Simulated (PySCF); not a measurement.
# C2H4BFO2: NMR shifts at several levels of theory

How much do the NMR shifts of C2H4BFO2 (`FB1OCCO1`) depend on the level of theory, and what does each level cost?

Programs: PySCF 2.14.0, with density-fitted response routines of our own. Each step states its level of theory. These are calculated values for one molecule in the gas phase, unless marked as measured. Atoms count from 0, in the outputs and in this text.

## Step 1: The molecule as given

10 atoms, charge 0, multiplicity 1; geometry from: GFN2-xTB. The atoms were then displaced at random by about 0.01 Å, so the start is not that level's minimum.

Bonds of the start (Å): F0–B1 1.29, B1–O2 1.36, O2–C3 1.45, C3–C4 1.52, C4–O5 1.43, O5–B1 1.36, C3–H6 1.10, C3–H7 1.09, C4–H8 1.07, C4–H9 1.11.

## Step 2: Optimising the geometry at PBE0-D3(BJ)/def2-SVP

What the job is given:

```
{"job": {"xc": "PBE0", "basis": "def2-SVP", "d3": "d3bj", "grid": 1, "shake": 0.01, "kind": "geom"}, "charge": 0, "multiplicity": 1}
F     -1.538930     2.144570     0.786060
B     -0.827800     1.139790     0.409190
O     -1.353400    -0.101330     0.206680
C     -0.237160    -0.948710    -0.177470
C      0.983710    -0.047920    -0.200140
O      0.511320     1.243810     0.189650
H     -0.488920    -1.367240    -1.159360
H     -0.173740    -1.757460     0.548570
H      1.434000     0.039280    -1.164180
H      1.741350    -0.365730     0.539940
```

Command:

```sh
$ OMP_NUM_THREADS=1 python probes_run.py task.json out
```

The driver reads the jobs from task.json and runs them one after another.

Standard output:

```text
step   0  E = -353.26566918  max force = 0.030540
step   1  E = -353.26873117  max force = 0.010424
step   2  E = -353.26902236  max force = 0.003314
step   3  E = -353.26907177  max force = 0.001959
step   4  E = -353.26909334  max force = 0.000905
step   5  E = -353.26912419  max force = 0.001182
step   6  E = -353.26915629  max force = 0.001813
step   7  E = -353.26918738  max force = 0.001288
step   8  E = -353.26919733  max force = 0.000270
optimisation converged
```

Run time: 53 s. Hardware: 1 thread of Arm Neoverse N1, shared host; peak memory 0.44 GiB.

The steps of the relaxation:

| step | energy from step 0 (eV) | largest force component (eV/Å) |
| --- | --- | --- |
| 0 | 0.0000 | 1.5704 |
| 1 | -0.0833 | 0.5360 |
| 2 | -0.0912 | 0.1704 |
| 3 | -0.0926 | 0.1007 |
| 4 | -0.0932 | 0.0465 |
| 5 | -0.0940 | 0.0608 |
| 6 | -0.0949 | 0.0932 |
| 7 | -0.0957 | 0.0662 |
| 8 | -0.0960 | 0.0139 |

Distances of close pairs at the start and the end, largest changes first:

| bond | before (Å) | after (Å) | change (Å) |
| --- | --- | --- | --- |
| O2–C3 | 1.453 | 1.416 | -0.037 |
| C4–H8 | 1.068 | 1.103 | +0.035 |
| F0–B1 | 1.287 | 1.316 | +0.028 |
| C3–C4 | 1.517 | 1.545 | +0.028 |
| C3–H7 | 1.089 | 1.103 | +0.014 |
| C4–O5 | 1.430 | 1.416 | -0.013 |
| C4–H9 | 1.106 | 1.101 | -0.005 |
| C3–H6 | 1.097 | 1.100 | +0.004 |

The next job starts from the end point, and lists it.

| at the end point | value |
| --- | --- |
| point group (found at 0.08 Å tolerance) | C2 |
| rotational constants (GHz, main isotopes) | 7.750, 3.441, 2.462 |
| dipole moment (D) | 3.28 |

## Step 3: Nuclear shieldings: HF/pcSseg-2

What the job is given:

```
{"job": {"kind": "nmr", "xc": "HF", "basis": "pcSseg-2", "pop": false}, "charge": 0, "multiplicity": 1}
F     -1.643041     2.321390     0.498540
B     -0.957752     1.220101     0.279027
O     -1.550165     0.041747    -0.052275
C     -0.525107    -0.933263    -0.121977
C      0.792729    -0.132589    -0.021743
O      0.398314     1.170765     0.367886
H     -0.608890    -1.495200    -1.064469
H     -0.644893    -1.645426     0.711225
H      1.321018    -0.077930    -0.988152
H      1.488185    -0.549424     0.722368
```

Level: GIAO HF/pcSseg-2 NMR shielding, non-relativistic, gas phase.

Standard output:

```text
final grid: 89136 points
cycle   1  E = -352.0702166323  dE =  1.393e+00  |g| = 8.094e-01  |ddm| = 2.108e+00
cycle   2  E = -352.1732033633  dE = -1.030e-01  |g| = 4.541e-01  |ddm| = 5.916e-01
cycle   3  E = -352.2066246129  dE = -3.342e-02  |g| = 6.327e-02  |ddm| = 2.161e-01
cycle   4  E = -352.2077563943  dE = -1.132e-03  |g| = 1.361e-02  |ddm| = 6.227e-02
cycle   5  E = -352.2078085171  dE = -5.212e-05  |g| = 3.894e-03  |ddm| = 1.379e-02
cycle   6  E = -352.2078129197  dE = -4.403e-06  |g| = 1.285e-03  |ddm| = 3.732e-03
cycle   7  E = -352.2078134178  dE = -4.980e-07  |g| = 3.665e-04  |ddm| = 1.437e-03
cycle   8  E = -352.2078134616  dE = -4.388e-08  |g| = 9.832e-05  |ddm| = 4.212e-04
cycle   9  E = -352.2078134658  dE = -4.144e-09  |g| = 2.435e-05  |ddm| = 1.258e-04
cycle  10  E = -352.2078134660  dE = -2.335e-10  |g| = 5.828e-06  |ddm| = 2.628e-05
converged SCF energy = -352.2078134660

GIAO shielding tensors (ppm)
atom      isotropic    diamagn.    paramagn.     s11        s22        s33       span
  0 F      364.188     465.024    -100.836    263.691    391.322    437.551    173.860
  1 B       93.487     195.773    -102.286     80.555     97.306    102.601     22.047
  2 O      272.610     388.251    -115.641    169.110    302.388    346.332    177.222
  3 C      130.003     237.951    -107.948     99.406    118.286    172.316     72.910
  4 C      129.998     238.247    -108.249     99.433    118.266    172.295     72.862
  5 O      272.626     389.234    -116.608    169.160    302.407    346.311    177.151
  6 H       27.765      29.203      -1.438     24.275     25.966     33.053      8.778
  7 H       27.766      29.429      -1.663     23.632     26.189     33.476      9.843
  8 H       27.766      29.843      -2.077     23.633     26.190     33.475      9.842
  9 H       27.763      29.415      -1.652     24.276     25.964     33.050      8.774
```

It took 29 s on 1 thread of Arm Neoverse N1, shared host; peak memory 1 GiB.

Shifts follow as δ = σ(reference) − σ, with reference shieldings (ppm) from runs at the same level and on the same kind of geometry: ¹H TMS 31.68, ¹³C TMS 191.5, ¹⁹F CFCl3 245.3, ¹⁷O H2O 326.3, ¹¹B BF3·OEt2 114.5. The references are single molecules in the gas phase, so shifts against H2O, NH3, PH3, H3PO4 or CFCl3 are not on the usual liquid scales and can be off by tens of ppm. Atoms listed in one row are averaged.

| atoms | environment | σ (ppm) | δ (ppm) |
| --- | --- | --- | --- |
| C3, C4 | sp3 CH2 bonded to O | 130.0 | 61.5 |
| H6, H7, H8, H9 | hydrogen on an sp3 CH2 bonded to O | 27.76 | 3.92 |
| F0 | fluorine bonded to B | 364.2 | -118.9 |
| B1 | boron bonded to F, 2 O, in a 5-membered ring | 93.5 | 21.0 |
| O2, O5 | oxygen bonded to C, B, in a 5-membered ring | 272.6 | 53.7 |

Ring of atoms B1, O2, C3, C4, O5: NICS(0) -4.9, NICS(1) -1.1, NICS(1)zz -3.1 ppm (means of both faces).

## Step 4: NMR shieldings: LDA/pcSseg-2

The job, as its differences from that of step 3:

```diff
@@ -1,2 +1,2 @@
-{"job": {"kind": "nmr", "xc": "HF", "basis": "pcSseg-2", "pop": false}, "charge": 0, "multiplicity": 1}
+{"job": {"kind": "nmr", "xc": "LDA", "basis": "pcSseg-2", "pop": false}, "charge": 0, "multiplicity": 1}
 F     -1.643041     2.321390     0.498540
```

Method: GIAO LDA/pcSseg-2 NMR shielding, non-relativistic, gas phase.

Standard output:

```text
coarse grid: 9000 points
cycle   1  E = -351.2191444314  dE =  8.653e-01  |g| = 9.727e-01  |ddm| = 2.341e+00
cycle   2  E = -350.7616007129  dE =  4.575e-01  |g| = 1.873e+00  |ddm| = 1.917e+00
cycle   3  E = -351.3743928086  dE = -6.128e-01  |g| = 1.648e-01  |ddm| = 1.492e+00
cycle   4  E = -351.3782302428  dE = -3.837e-03  |g| = 9.269e-02  |ddm| = 1.035e-01
cycle   5  E = -351.3794755491  dE = -1.245e-03  |g| = 2.104e-02  |ddm| = 3.931e-02
cycle   6  E = -351.3795346930  dE = -5.914e-05  |g| = 8.106e-03  |ddm| = 1.387e-02
cycle   7  E = -351.3795487437  dE = -1.405e-05  |g| = 9.583e-04  |ddm| = 4.838e-03
cycle   8  E = -351.3795489017  dE = -1.580e-07  |g| = 2.922e-04  |ddm| = 8.523e-04
final grid: 89136 points
cycle   9  E = -351.3693495221  dE = -1.784e-04  |g| = 6.474e-03  |ddm| = 5.218e-02
cycle  10  E = -351.3693387012  dE =  1.082e-05  |g| = 1.041e-02  |ddm| = 7.424e-03
cycle  11  E = -351.3693560164  dE = -1.732e-05  |g| = 1.037e-03  |ddm| = 4.745e-03
cycle  12  E = -351.3693561381  dE = -1.216e-07  |g| = 4.608e-04  |ddm| = 6.261e-04
cycle  13  E = -351.3693561853  dE = -4.719e-08  |g| = 8.234e-05  |ddm| = 2.981e-04
cycle  14  E = -351.3693561862  dE = -9.669e-10  |g| = 3.373e-05  |ddm| = 5.031e-05
cycle  15  E = -351.3693561864  dE = -1.929e-10  |g| = 7.046e-06  |ddm| = 1.974e-05
converged SCF energy = -351.3693561864

GIAO shielding tensors (ppm)
atom      isotropic    diamagn.    paramagn.     s11        s22        s33       span
  0 F      322.044     464.722    -142.678    201.943    337.009    427.181    225.238
  1 B       70.908     197.960    -127.052     58.352     77.038     77.334     18.983
  2 O      225.161     388.804    -163.643    101.128    263.909    310.447    209.319
  3 C      107.371     242.079    -134.709     68.171     93.097    160.844     92.674
  4 C      107.364     242.158    -134.794     68.198     93.076    160.818     92.620
  5 O      225.197     389.357    -164.160    101.206    263.929    310.455    209.250
  6 H       26.323      29.019      -2.696     23.217     25.005     30.748      7.531
  7 H       26.305      29.157      -2.852     22.259     25.179     31.477      9.218
  8 H       26.304      29.395      -3.091     22.258     25.178     31.475      9.217
  9 H       26.323      29.163      -2.839     23.220     25.003     30.747      7.527
```

Run time: 55 s. Hardware: 1 thread of Arm Neoverse N1, shared host; peak memory 0.88 GiB.

Key values: δ C3 72.9, F0 -183.8, B1 20.1, O2 109.2, H6 4.46 ppm (means over like atoms).

## Step 5: NMR shieldings: PBE/pcSseg-2

The job, as its differences from that of step 4:

```diff
@@ -1,2 +1,2 @@
-{"job": {"kind": "nmr", "xc": "LDA", "basis": "pcSseg-2", "pop": false}, "charge": 0, "multiplicity": 1}
+{"job": {"kind": "nmr", "xc": "PBE", "basis": "pcSseg-2", "pop": false}, "charge": 0, "multiplicity": 1}
 F     -1.643041     2.321390     0.498540
```

With the program's defaults for keys left out, this is: GIAO PBE/pcSseg-2 NMR shielding, non-relativistic, gas phase.

Standard output:

```text
coarse grid: 9000 points
cycle   1  E = -353.5031276554  dE =  8.763e-01  |g| = 9.796e-01  |ddm| = 2.156e+00
cycle   2  E = -353.0660690629  dE =  4.371e-01  |g| = 1.840e+00  |ddm| = 1.954e+00
cycle   3  E = -353.6594294153  dE = -5.934e-01  |g| = 1.565e-01  |ddm| = 1.537e+00
cycle   4  E = -353.6629192506  dE = -3.490e-03  |g| = 8.938e-02  |ddm| = 1.038e-01
cycle   5  E = -353.6641210161  dE = -1.202e-03  |g| = 2.025e-02  |ddm| = 3.915e-02
cycle   6  E = -353.6641760938  dE = -5.508e-05  |g| = 7.638e-03  |ddm| = 1.349e-02
cycle   7  E = -353.6641886159  dE = -1.252e-05  |g| = 8.528e-04  |ddm| = 4.658e-03
cycle   8  E = -353.6641887453  dE = -1.294e-07  |g| = 2.146e-04  |ddm| = 6.858e-04
final grid: 89136 points
cycle   9  E = -353.6604733749  dE = -1.917e-04  |g| = 1.495e-02  |ddm| = 6.314e-02
cycle  10  E = -353.6603632076  dE =  1.102e-04  |g| = 2.899e-02  |ddm| = 1.988e-02
cycle  11  E = -353.6605131645  dE = -1.500e-04  |g| = 2.234e-03  |ddm| = 1.374e-02
cycle  12  E = -353.6605141469  dE = -9.824e-07  |g| = 7.032e-04  |ddm| = 2.012e-03
cycle  13  E = -353.6605142458  dE = -9.882e-08  |g| = 1.873e-04  |ddm| = 4.610e-04
cycle  14  E = -353.6605142506  dE = -4.792e-09  |g| = 8.670e-05  |ddm| = 1.285e-04
cycle  15  E = -353.6605142516  dE = -1.062e-09  |g| = 1.208e-05  |ddm| = 3.517e-05
cycle  16  E = -353.6605142516  dE = -2.649e-11  |g| = 3.695e-06  |ddm| = 1.170e-05
converged SCF energy = -353.6605142516

GIAO shielding tensors (ppm)
atom      isotropic    diamagn.    paramagn.     s11        s22        s33       span
  0 F      326.706     465.651    -138.945    210.359    344.450    425.310    214.951
  1 B       73.276     197.625    -124.349     60.863     79.386     79.578     18.714
  2 O      225.753     388.590    -162.837    110.810    261.090    305.358    194.548
  3 C      107.367     241.718    -134.350     70.340     93.838    157.923     87.582
  4 C      107.361     241.886    -134.525     70.368     93.817    157.899     87.531
  5 O      225.785     389.277    -163.492    110.875    261.115    305.365    194.490
  6 H       26.828      29.290      -2.462     23.766     25.491     31.226      7.460
  7 H       26.813      29.455      -2.641     22.846     25.655     31.940      9.094
  8 H       26.812      29.797      -2.985     22.845     25.654     31.938      9.093
  9 H       26.827      29.488      -2.661     23.769     25.490     31.224      7.456
```

It took 71 s on 1 thread of Arm Neoverse N1, shared host; peak memory 0.82 GiB.

Key values: δ C3 72.0, F0 -183.8, B1 19.4, O2 102.1, H6 4.36 ppm (means over like atoms).

## Step 6: Nuclear shieldings: BLYP/pcSseg-2

The job, as its differences from that of step 5:

```diff
@@ -1,2 +1,2 @@
-{"job": {"kind": "nmr", "xc": "PBE", "basis": "pcSseg-2", "pop": false}, "charge": 0, "multiplicity": 1}
+{"job": {"kind": "nmr", "xc": "BLYP", "basis": "pcSseg-2", "pop": false}, "charge": 0, "multiplicity": 1}
 F     -1.643041     2.321390     0.498540
```

Level: GIAO BLYP/pcSseg-2 NMR shielding, non-relativistic, gas phase.

Standard output:

```text
coarse grid: 9000 points
cycle   1  E = -353.7855608695  dE =  8.919e-01  |g| = 1.092e+00  |ddm| = 2.139e+00
cycle   2  E = -353.2053307190  dE =  5.802e-01  |g| = 2.094e+00  |ddm| = 2.345e+00
cycle   3  E = -353.9745614041  dE = -7.692e-01  |g| = 1.770e-01  |ddm| = 1.929e+00
cycle   4  E = -353.9786145472  dE = -4.053e-03  |g| = 1.126e-01  |ddm| = 1.219e-01
cycle   5  E = -353.9805067120  dE = -1.892e-03  |g| = 2.383e-02  |ddm| = 4.831e-02
cycle   6  E = -353.9805824424  dE = -7.573e-05  |g| = 8.935e-03  |ddm| = 1.518e-02
cycle   7  E = -353.9805999719  dE = -1.753e-05  |g| = 9.375e-04  |ddm| = 5.546e-03
cycle   8  E = -353.9806001290  dE = -1.571e-07  |g| = 1.450e-04  |ddm| = 6.542e-04
final grid: 89136 points
cycle   9  E = -353.9791084293  dE = -1.914e-04  |g| = 7.229e-03  |ddm| = 5.533e-02
cycle  10  E = -353.9790918845  dE =  1.654e-05  |g| = 1.126e-02  |ddm| = 1.036e-02
cycle  11  E = -353.9791191919  dE = -2.731e-05  |g| = 1.484e-03  |ddm| = 6.642e-03
cycle  12  E = -353.9791194619  dE = -2.699e-07  |g| = 7.763e-04  |ddm| = 1.245e-03
cycle  13  E = -353.9791195717  dE = -1.098e-07  |g| = 1.086e-04  |ddm| = 4.469e-04
cycle  14  E = -353.9791195734  dE = -1.718e-09  |g| = 5.119e-05  |ddm| = 8.016e-05
cycle  15  E = -353.9791195737  dE = -3.571e-10  |g| = 9.609e-06  |ddm| = 2.217e-05
converged SCF energy = -353.9791195737

GIAO shielding tensors (ppm)
atom      isotropic    diamagn.    paramagn.     s11        s22        s33       span
  0 F      327.817     466.170    -138.354    212.709    346.305    424.437    211.728
  1 B       71.409     196.073    -124.664     59.326     77.126     77.774     18.449
  2 O      223.461     388.645    -165.183    111.212    258.265    300.907    189.695
  3 C      102.046     238.956    -136.910     65.075     88.592    152.472     87.396
  4 C      102.040     239.116    -137.076     65.102     88.568    152.449     87.346
  5 O      223.493     389.266    -165.772    111.280    258.292    300.907    189.627
  6 H       27.001      29.434      -2.434     24.022     25.725     31.255      7.233
  7 H       26.984      29.566      -2.582     23.101     25.876     31.975      8.874
  8 H       26.983      29.829      -2.845     23.100     25.875     31.974      8.873
  9 H       27.000      29.593      -2.593     24.025     25.723     31.253      7.228
```

Run time: 68 s. Hardware: 1 thread of Arm Neoverse N1, shared host; peak memory 0.82 GiB.

Key values: δ C3 73.0, F0 -184.7, B1 19.7, O2 101.7, H6 4.38 ppm (means over like atoms).

## Step 7: NMR shieldings: BP86/pcSseg-2

The job, as its differences from that of step 6:

```diff
@@ -1,2 +1,2 @@
-{"job": {"kind": "nmr", "xc": "BLYP", "basis": "pcSseg-2", "pop": false}, "charge": 0, "multiplicity": 1}
+{"job": {"kind": "nmr", "xc": "BP86", "basis": "pcSseg-2", "pop": false}, "charge": 0, "multiplicity": 1}
 F     -1.643041     2.321390     0.498540
```

Method: GIAO BP86/pcSseg-2 NMR shielding, non-relativistic, gas phase.

Standard output:

```text
coarse grid: 9000 points
cycle   1  E = -353.8828404026  dE =  8.824e-01  |g| = 1.005e+00  |ddm| = 2.152e+00
cycle   2  E = -353.4364282592  dE =  4.464e-01  |g| = 1.872e+00  |ddm| = 1.913e+00
cycle   3  E = -354.0458018622  dE = -6.094e-01  |g| = 1.562e-01  |ddm| = 1.490e+00
cycle   4  E = -354.0493218857  dE = -3.520e-03  |g| = 8.893e-02  |ddm| = 1.027e-01
cycle   5  E = -354.0505105066  dE = -1.189e-03  |g| = 2.028e-02  |ddm| = 3.965e-02
cycle   6  E = -354.0505652848  dE = -5.478e-05  |g| = 7.559e-03  |ddm| = 1.278e-02
cycle   7  E = -354.0505775844  dE = -1.230e-05  |g| = 1.004e-03  |ddm| = 4.599e-03
cycle   8  E = -354.0505777564  dE = -1.720e-07  |g| = 2.315e-04  |ddm| = 8.171e-04
final grid: 89136 points
cycle   9  E = -354.0481621556  dE = -1.953e-04  |g| = 9.598e-03  |ddm| = 5.502e-02
cycle  10  E = -354.0481231788  dE =  3.898e-05  |g| = 1.806e-02  |ddm| = 1.096e-02
cycle  11  E = -354.0481760679  dE = -5.289e-05  |g| = 1.627e-03  |ddm| = 7.679e-03
cycle  12  E = -354.0481765193  dE = -4.514e-07  |g| = 5.809e-04  |ddm| = 1.404e-03
cycle  13  E = -354.0481765909  dE = -7.157e-08  |g| = 9.163e-05  |ddm| = 3.753e-04
cycle  14  E = -354.0481765924  dE = -1.525e-09  |g| = 2.476e-05  |ddm| = 8.076e-05
cycle  15  E = -354.0481765925  dE = -1.100e-10  |g| = 9.518e-06  |ddm| = 2.126e-05
converged SCF energy = -354.0481765925

GIAO shielding tensors (ppm)
atom      isotropic    diamagn.    paramagn.     s11        s22        s33       span
  0 F      327.700     464.684    -136.984    211.882    344.948    426.269    214.386
  1 B       73.958     197.966    -124.008     61.279     80.255     80.340     19.061
  2 O      226.648     387.437    -160.789    112.502    261.732    305.709    193.206
  3 C      107.293     241.485    -134.192     70.311     93.806    157.763     87.451
  4 C      107.287     241.638    -134.351     70.339     93.785    157.738     87.399
  5 O      226.679     388.199    -161.519    112.571    261.754    305.714    193.143
  6 H       26.901      29.285      -2.383     23.833     25.567     31.305      7.472
  7 H       26.887      29.452      -2.565     22.936     25.720     32.004      9.068
  8 H       26.886      29.782      -2.897     22.935     25.719     32.002      9.067
  9 H       26.901      29.479      -2.578     23.835     25.565     31.303      7.468
```

Run time: 68 s. Hardware: 1 thread of Arm Neoverse N1, shared host; peak memory 0.82 GiB.

In short: δ C3 71.9, F0 -183.8, B1 19.4, O2 99.4, H6 4.34 ppm (means over like atoms).

## Step 8: Shielding tensors: OPBE/pcSseg-2

The job, as its differences from that of step 7:

```diff
@@ -1,2 +1,2 @@
-{"job": {"kind": "nmr", "xc": "BP86", "basis": "pcSseg-2", "pop": false}, "charge": 0, "multiplicity": 1}
+{"job": {"kind": "nmr", "xc": "OPBE", "basis": "pcSseg-2", "pop": false}, "charge": 0, "multiplicity": 1}
 F     -1.643041     2.321390     0.498540
```

Level: GIAO OPBE/pcSseg-2 NMR shielding, non-relativistic, gas phase.

Standard output:

```text
coarse grid: 9000 points
cycle   1  E = -353.7228699755  dE =  8.544e-01  |g| = 9.101e-01  |ddm| = 2.161e+00
cycle   2  E = -353.4044484145  dE =  3.184e-01  |g| = 1.605e+00  |ddm| = 1.777e+00
cycle   3  E = -353.8618379386  dE = -4.574e-01  |g| = 1.262e-01  |ddm| = 1.357e+00
cycle   4  E = -353.8642247346  dE = -2.387e-03  |g| = 7.266e-02  |ddm| = 9.363e-02
cycle   5  E = -353.8650953054  dE = -8.706e-04  |g| = 1.697e-02  |ddm| = 3.441e-02
cycle   6  E = -353.8651342869  dE = -3.898e-05  |g| = 6.187e-03  |ddm| = 1.223e-02
cycle   7  E = -353.8651419693  dE = -7.682e-06  |g| = 1.242e-03  |ddm| = 4.135e-03
final grid: 89136 points
cycle   8  E = -353.8612452893  dE = -2.953e-04  |g| = 3.291e-02  |ddm| = 8.569e-02
cycle   9  E = -353.8607370296  dE =  5.083e-04  |g| = 6.366e-02  |ddm| = 4.132e-02
cycle  10  E = -353.8614214382  dE = -6.844e-04  |g| = 2.546e-03  |ddm| = 2.875e-02
cycle  11  E = -353.8614228718  dE = -1.434e-06  |g| = 7.920e-04  |ddm| = 2.953e-03
cycle  12  E = -353.8614230054  dE = -1.337e-07  |g| = 2.200e-04  |ddm| = 6.175e-04
cycle  13  E = -353.8614230144  dE = -8.993e-09  |g| = 9.804e-05  |ddm| = 1.876e-04
cycle  14  E = -353.8614230160  dE = -1.585e-09  |g| = 2.066e-05  |ddm| = 4.995e-05
cycle  15  E = -353.8614230161  dE = -6.003e-11  |g| = 8.946e-06  |ddm| = 1.374e-05
converged SCF energy = -353.8614230161

GIAO shielding tensors (ppm)
atom      isotropic    diamagn.    paramagn.     s11        s22        s33       span
  0 F      332.461     467.309    -134.848    219.691    352.632    425.061    205.370
  1 B       79.247     199.187    -119.940     65.899     85.761     86.081     20.182
  2 O      232.134     390.767    -158.633    122.496    264.513    309.394    186.898
  3 C      114.385     245.621    -131.237     79.140    101.317    162.697     83.557
  4 C      114.380     245.853    -131.472     79.168    101.298    162.676     83.508
  5 O      232.164     391.554    -159.390    122.552    264.534    309.406    186.854
  6 H       26.944      29.358      -2.413     23.804     25.508     31.520      7.716
  7 H       26.930      29.589      -2.659     22.928     25.675     32.186      9.258
  8 H       26.929      30.146      -3.217     22.928     25.674     32.184      9.256
  9 H       26.944      29.657      -2.713     23.807     25.506     31.518      7.712
```

Wall time 71 s (1 thread of Arm Neoverse N1, shared host); peak memory 0.82 GiB.

In short: δ C3 70.0, F0 -177.3, B1 18.5, O2 97.1, H6 4.26 ppm (means over like atoms).

(Continued in part 2 of 2.)
